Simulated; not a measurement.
I need a geometry optimisation of CH₈AlGeN, SMILES [CH3][AlH][GeH2][NH2]. Use the DFT code, driven from Python. Settings: B3LYP, def2-SVP basis, multiplicity 1, D4 dispersion.

Input file `ch8algen.xyz`:
```text
12

C    -1.60560    1.21260   -0.71320
Al   -0.81090    0.41130    0.86550
Ge    1.44050   -0.43530    0.69670
N     1.62980   -1.72760   -0.62520
H    -1.68500    0.51640   -1.57390
H    -1.05860    2.15650   -1.03600
H    -2.65870    1.57860   -0.46630
H    -1.58300    0.30040    2.22680
H     1.89360   -1.04070    2.11040
H     2.43480    0.72850    0.37750
H     1.20130   -1.29000   -1.47890
H     0.87870   -2.46570   -0.34930
```

`ch8algen_opt.py`:
```python
"""Geometry optimisation of CH8AlGeN."""

import itertools

import dft
from ase.data import atomic_numbers, covalent_radii
import numpy as np

molecule = dft.Crystal.molecule_from_extxyz("ch8algen.xyz")

job = (
    molecule.calculation()
    .basis(gaussian="def2-SVP")
    .functional("b3lyp", dispersion="d4")
)
symbols = [site.symbol for site in molecule.cartesian_sites]
start = np.array([site.position_ang for site in molecule.cartesian_sites], dtype=float)
rep = job.relax(force_tolerance=0.01, max_steps=100).run(threads=1).report
end = np.array(rep["positions_ang"])

print(f"E = {rep['free_energy_ev']:.6f} eV = {rep['free_energy_ev'] / 27.211386246:.7f} Ha")
print("converged:", rep["converged"], " doubts:", rep["published_state_doubts"] or "none")

# pairs closer than 1.2 times the sum of covalent radii, before or after
radius = [covalent_radii[atomic_numbers[s]] for s in symbols]
span = lambda where, i, j: np.linalg.norm(where[i] - where[j])
bonded = [(i, j) for i, j in itertools.combinations(range(len(symbols)), 2) if min(span(start, i, j), span(end, i, j)) < 1.2 * (radius[i] + radius[j])]
print("pair        before    after (A)")
for i, j in bonded:
    print(f"{symbols[i]}{i}-{symbols[j]}{j}".ljust(10), f"{span(start, i, j):8.4f} {span(end, i, j):8.4f}")
for first, second in list(itertools.combinations(bonded, 2)):
    shared = set(first) & set(second)
    if shared and symbols[(j := shared.pop())] != "H":
        i, k = sorted((set(first) | set(second)) - {j})
        u, v = end[i] - end[j], end[k] - end[j]
        angle = np.degrees(np.arccos(np.clip(u @ v / np.linalg.norm(u) / np.linalg.norm(v), -1, 1)))
        print(f"final angle {symbols[i]}{i}-{symbols[j]}{j}-{symbols[k]}{k}: {angle:.2f} deg")
```

```console
$ python ch8algen_opt.py
E = -65763.844132 eV = -2416.7766955 Ha
converged: True  doubts: none
pair        before    after (A)
C0-Al1       1.9406   1.9656
C0-H4        1.1099   1.1022
C0-H5        1.1377   1.1057
C0-H6        1.1419   1.1050
Al1-Ge2      2.4112   2.4998
Al1-H7       1.5689   1.5934
Ge2-N3       1.8583   1.8782
Ge2-H8       1.6032   1.5521
Ge2-H9       1.5636   1.5525
N3-H10       1.0507   1.0205
N3-H11       1.0886   1.0205
final angle Al1-C0-H4: 112.93 deg
final angle Al1-C0-H5: 110.65 deg
final angle Al1-C0-H6: 111.20 deg
final angle C0-Al1-Ge2: 117.83 deg
final angle C0-Al1-H7: 119.18 deg
final angle H4-C0-H5: 107.74 deg
final angle H4-C0-H6: 107.97 deg
final angle H5-C0-H6: 106.04 deg
final angle Ge2-Al1-H7: 122.99 deg
final angle Al1-Ge2-N3: 112.92 deg
final angle Al1-Ge2-H8: 113.70 deg
final angle Al1-Ge2-H9: 113.40 deg
final angle N3-Ge2-H8: 104.72 deg
final angle N3-Ge2-H9: 104.93 deg
final angle Ge2-N3-H10: 112.45 deg
final angle Ge2-N3-H11: 112.29 deg
final angle H8-Ge2-H9: 106.36 deg
final angle H10-N3-H11: 106.58 deg
```

Reading the output:
- Total energies depend on the basis set; only differences at equal settings carry meaning.
- The end point is the stationary point reached from this start; no frequency run checks that it is a minimum, and the basis set is modest.
- b3lyp holds the VWN-RPA fit, as in Gaussian; the form of ORCA and Turbomole is b3lyp5.
- It ran for 4.4 min on 1 thread of Arm Neoverse V2 (shared host), peak memory 0.37 GiB.

(Lines on the test bed's own set-up are left out of the output.)
